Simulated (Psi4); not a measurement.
# CCSD/def2-SVP (core potential) run of InCNClF (SMILES N#[C][In]([F])[Cl])

What is the vertical singlet–triplet gap of InCNClF at CCSD/def2-SVP (core potential)? 

Program for the calculation: Psi4 1.11.

2 further runs of the same task are left out: 2 set aside as unsound or not needed.

### Step 1. Starting point

InCNClF has 5 atoms, charge 0, and is taken as a singlet. SMILES: `N#[C][In]([F])[Cl]`. Geometry: relaxed at PBE0-D4/def2-TZVP.

Bond lengths: N1–C2 1.152 Å, C2–In3 2.082 Å, In3–F4 1.924 Å, In3–Cl5 2.280 Å. Angles: N1–C2–In3 178.9°, C2–In3–F4 118.2°, C2–In3–Cl5 125.8°, F4–In3–Cl5 115.9°.

### Step 2. A single-point energy at CCSD/def2-SVP (core potential)

run.py

```python
import psi4

psi4.set_memory('1600 MB')
psi4.set_num_threads(1)
psi4.core.set_output_file('cclfinn.out', False)

m = psi4.geometry("""
0 1
N     -1.392600     1.451400     1.648800
C     -0.781900     0.784400     0.934900
In     0.330400    -0.389600    -0.376400
F      0.434400    -2.280900    -0.039700
Cl     1.459700     0.361000    -2.209100
symmetry c1
""")

options = {'basis': 'def2-SVP', 'reference': 'rhf', 'puream': True, 'e_convergence': 1e-09, 'd_convergence': 1e-08, 'scf_type': 'pk', 'num_frozen_docc': 12}
psi4.set_options(options)

e_tot = psi4.energy("ccsd")
print(f'ccsd energy: {e_tot:.10f} Eh')
for k, v in sorted(psi4.core.scalar_variables().items()):
    print(f'{k:45s} {v:18.10f}')
```

Launch:

```console
$ python run.py
```

cclfinn.out:

```text
[...]
    !!!  WARNING: ECP capability is in beta. Please check occupations closely.  !!!
[...]
  Running in c1 symmetry.
[...]
  Nuclear repulsion =  275.341192797407359
[...]
  Multiplicity = 1
[...]
  Nalpha       = 30
  Nbeta        = 30
[...]
    Number of basis functions: 86
[...]
   @RHF iter   1:  -840.11662407690847   -2.25303e+00   5.78409e-03 ADIIS/DIIS
[...]
   @RHF iter  14:  -840.23190408194660    4.54747e-13   3.95953e-09 DIIS
[...]
    Orbital Energies [Eh]
    ---------------------
    Doubly Occupied:
       1A   -104.812684     2A    -26.242509     3A    -15.609496
       4A    -11.287900     5A    -10.575030     6A     -8.049513
       7A     -8.047005     8A     -8.046838     9A     -5.483933
      10A     -3.746343    11A     -3.740431    12A     -3.738267
      13A     -1.494926    14A     -1.231241    15A     -1.158172
      16A     -1.134683    17A     -1.130755    18A     -1.128942
      19A     -1.122832    20A     -1.066184    21A     -0.703500
      22A     -0.625223    23A     -0.607135    24A     -0.606041
      25A     -0.569422    26A     -0.527298    27A     -0.505397
      28A     -0.501459    29A     -0.488694    30A     -0.484954
[...]
  @RHF Final Energy:  -840.23190408194660
   => Energetics <=
    Nuclear Repulsion Energy =            275.3411927974073592
    One-Electron Energy =               -1782.2125825368996175
    Two-Electron Energy =                 666.6394856575457197
    Total Energy =                       -840.2319040819465954
[...]
 Multipole Moments:
 ------------------------------------------------------------------------------------
     Multipole            Electronic (a.u.)      Nuclear  (a.u.)        Total (a.u.)
 ------------------------------------------------------------------------------------
 L = 1.  Multiply by 2.5417464519 to convert [e a0] to [Debye]
 Dipole X            :         -0.0134342            0.3220593            0.3086251
 Dipole Y            :        -11.9457448           12.0493539            0.1036091
 Dipole Z            :          3.1076230           -3.5816097           -0.4739868
 Magnitude           :                                                    0.5750198
[...]
      * MP2 total energy                      = -840.902866972309084
[...]
      * CCSD total energy                     = -840.921302477386803
```

Standard output:

```text
ccsd energy: -840.9213024774 Eh
CC D1 DIAGNOSTIC                                    0.0433132353
CC D2 DIAGNOSTIC                                    0.1763951547
CC NEW D1 DIAGNOSTIC                                0.0433132353
CC T1 DIAGNOSTIC                                    0.0137933347
CCSD CORRELATION ENERGY                            -0.6893983954
CCSD DOUBLES ENERGY                                -0.6893983954
CCSD ITERATIONS                                    18.0000000000
CCSD OPPOSITE-SPIN CORRELATION ENERGY              -0.5272671169
CCSD SAME-SPIN CORRELATION ENERGY                  -0.1621312785
CCSD SINGLES ENERGY                                 0.0000000000
CCSD TOTAL ENERGY                                -840.9213024774
CURRENT CORRELATION ENERGY                         -0.6893983954
CURRENT ENERGY                                   -840.9213024774
CURRENT REFERENCE ENERGY                         -840.2319040819
DD SOLVATION ENERGY                                 0.0000000000
HF KINETIC ENERGY                                 724.2690811572
HF POTENTIAL ENERGY                             -1564.5009852391
HF TOTAL ENERGY                                  -840.2319040819
HF VIRIAL RATIO                                     2.1601101385
MP2 CORRELATION ENERGY                             -0.6709628904
MP2 DOUBLES ENERGY                                 -0.6709628904
MP2 OPPOSITE-SPIN CORRELATION ENERGY               -0.4860966976
MP2 SAME-SPIN CORRELATION ENERGY                   -0.1848661928
MP2 SINGLES ENERGY                                 -0.0000000000
MP2 TOTAL ENERGY                                 -840.9028669723
NUCLEAR REPULSION ENERGY                          275.3411927974
ONE-ELECTRON ENERGY                             -1782.2125825369
PCM POLARIZATION ENERGY                             0.0000000000
PE ENERGY                                           0.0000000000
SCF ITERATION ENERGY                             -840.2319040819
SCF ITERATIONS                                     14.0000000000
SCF TOTAL ENERGY                                 -840.2319040819
TWO-ELECTRON ENERGY                               666.6394856575
```

Run time: 16 s. Hardware: 1 thread of AMD EPYC 9R45 (Zen 5), shared host; peak memory 0.5 GiB.

### Step 3. The triplet at the same level

cclfinn.json

```json
{
 "schema_name": "qcschema_input",
 "schema_version": 1,
 "molecule": {
  "schema_name": "qcschema_molecule",
  "schema_version": 2,
  "symbols": ["N", "C", "In", "F", "Cl"],
  "geometry": [-2.6316326, 2.7427485, 3.11578043, -1.47757686, 1.48230117, 1.76670495, 0.62436551, -0.7362373, -0.71129291, 0.82089703, -4.31027632, -0.07502213, 2.75843322, 0.68219113, -4.17459398],
  "molecular_charge": 0,
  "molecular_multiplicity": 3,
  "fix_symmetry": "c1",
  "fix_com": true,
  "fix_orientation": true
 },
 "driver": "energy",
 "model": {
  "method": "ccsd",
  "basis": "def2-SVP"
 },
 "keywords": {
  "reference": "uhf",
  "puream": true,
  "e_convergence": 1e-09,
  "d_convergence": 1e-08,
  "scf_type": "pk",
  "num_frozen_docc": 12,
  "maxiter": 100
 }
}
```

Launch:

```console
$ psi4 --qcschema cclfinn.json -n 1 --memory 1600MB
```

stdout:

```text
[...]
    !!!  WARNING: ECP capability is in beta. Please check occupations closely.  !!!
[...]
  Running in c1 symmetry.
[...]
  Nuclear repulsion =  275.341192991459366
[...]
  Multiplicity = 3
[...]
  Nalpha       = 31
  Nbeta        = 29
[...]
    Number of basis functions: 86
[...]
   @UHF iter   1:  -839.77103096719850   -1.86718e+00   6.34319e-03 DIIS/ADIIS
[...]
   @UHF iter  47:  -840.01717229530675   -1.50067e-11   7.23972e-09 DIIS
[...]
   @S^2 Observed:                2.127580586E+00
[...]
    Orbital Energies [Eh]
    ---------------------
    Alpha Occupied:
       1A   -104.783792     2A    -26.212776     3A    -15.723847
       4A    -11.344162     5A    -10.546270     6A     -8.020569
       7A     -8.018590     8A     -8.018195     9A     -5.441197
      10A     -3.702285    11A     -3.698638    12A     -3.696296
      13A     -1.465950    14A     -1.347067    15A     -1.120789
      16A     -1.094872    17A     -1.088747    18A     -1.086293
      19A     -1.080924    20A     -1.033997    21A     -0.861347
      22A     -0.677851    23A     -0.674122    24A     -0.628013
      25A     -0.590816    26A     -0.581778    27A     -0.571903
      28A     -0.500756    29A     -0.466767    30A     -0.459500
      31A     -0.257194
[...]
  @UHF Final Energy:  -840.01717229530675
   => Energetics <=
    Nuclear Repulsion Energy =            275.3411929914593657
    One-Electron Energy =               -1782.7203069481367947
    Two-Electron Energy =                 667.3619416613706790
    Total Energy =                       -840.0171722953067501
  UHF NO Occupations:
  HONO-2 :   29  A 1.9496243
  HONO-1 :   30  A 1.0000000
[...]
 Multipole Moments:
 ------------------------------------------------------------------------------------
     Multipole            Electronic (a.u.)      Nuclear  (a.u.)        Total (a.u.)
 ------------------------------------------------------------------------------------
 L = 1.  Multiply by 2.5417464519 to convert [e a0] to [Debye]
 Dipole X            :        -40.8842907           40.1062244           -0.7780664
 Dipole Y            :         15.7560388          -14.5631744            1.1928644
 Dipole Z            :         54.9908287          -54.1697552            0.8210734
 Magnitude           :                                                    1.6439204
[...]
      * MP2 total energy                      = -840.636624359553821
[...]
      * CCSD total energy                     = -840.678485657448164
[...]
```

The result, in JSON:

```text
{
 "driver": "energy",
 "model": {
  "method": "ccsd",
  "basis": "def2-SVP"
 },
 "success": true,
 "return_result": -840.6784856574482,
 "properties": {
  "calcinfo_nbasis": 86,
  "calcinfo_nmo": 86,
  "calcinfo_nalpha": 31,
  "calcinfo_nbeta": 29,
  "calcinfo_natom": 5,
  "nuclear_repulsion_energy": 275.34119299145937,
  "return_energy": -840.6784856574482,
  "scf_one_electron_energy": -1782.7203069481368,
  "scf_two_electron_energy": 667.3619416613707,
  "scf_dipole_moment": [-0.7780663782651658, 1.1928643995798733, 0.8210734480617461],
  "scf_total_energy": -840.0171722953068,
  "scf_iterations": 47,
  "mp2_same_spin_correlation_energy": -0.17439390154482537,
  "mp2_opposite_spin_correlation_energy": -0.445058162693804,
  "mp2_singles_energy": -4.743242726902016e-28,
  "mp2_doubles_energy": -0.6194520642386294,
  "mp2_correlation_energy": -0.6194520642386294,
  "mp2_total_energy": -840.6366243595538,
  "ccsd_same_spin_correlation_energy": -0.16052604634143458,
  "ccsd_opposite_spin_correlation_energy": -0.5007873157916075,
  "ccsd_singles_energy": 1.0024126988209554e-16,
  "ccsd_doubles_energy": -0.661313362133042,
  "ccsd_correlation_energy": -0.661313362133042,
  "ccsd_total_energy": -840.6784856574482,
  "ccsd_iterations": 92
 }
}
```

It took 3 min on 1 thread of AMD EPYC 9R45 (Zen 5), shared host; peak memory 0.55 GiB.

### Step 4. Results

Level: CCSD/def2-SVP (core potential), 12 core orbitals frozen.

```
                                                           quantity          value
                                              singlet: total energy  -840.92130 Eh
                       singlet: HOMO energy (Hartree–Fock orbitals)      -13.20 eV
                       singlet: LUMO energy (Hartree–Fock orbitals)        0.25 eV
                     singlet: HOMO–LUMO gap (Hartree–Fock orbitals)       13.44 eV
              singlet: correlation energy (12 core orbitals frozen)     -689.4 mEh
                                             singlet: T1 diagnostic          0.014
                                              triplet: total energy  -840.67849 Eh
triplet: HOMO energy (Hartree–Fock orbitals) (highest over α and β)       -7.00 eV
 triplet: LUMO energy (Hartree–Fock orbitals) (lowest over α and β)       -1.80 eV
              triplet: correlation energy (12 core orbitals frozen)     -661.3 mEh
                         triplet: ⟨S²⟩ of the reference determinant          2.128
                                             triplet: T1 diagnostic          0.049
                   vertical energy of the triplet above the singlet       6.607 eV
```

What this shows: At this shape the triplet lies 6.61 eV (638 kJ/mol) above the singlet. ⟨S²⟩ (triplet) is 2.13 where a pure triplet has 2.00: the reference is spin-contaminated. The T1 diagnostic (triplet) of 0.049 is above the customary mark for such species, so a single reference may not serve.
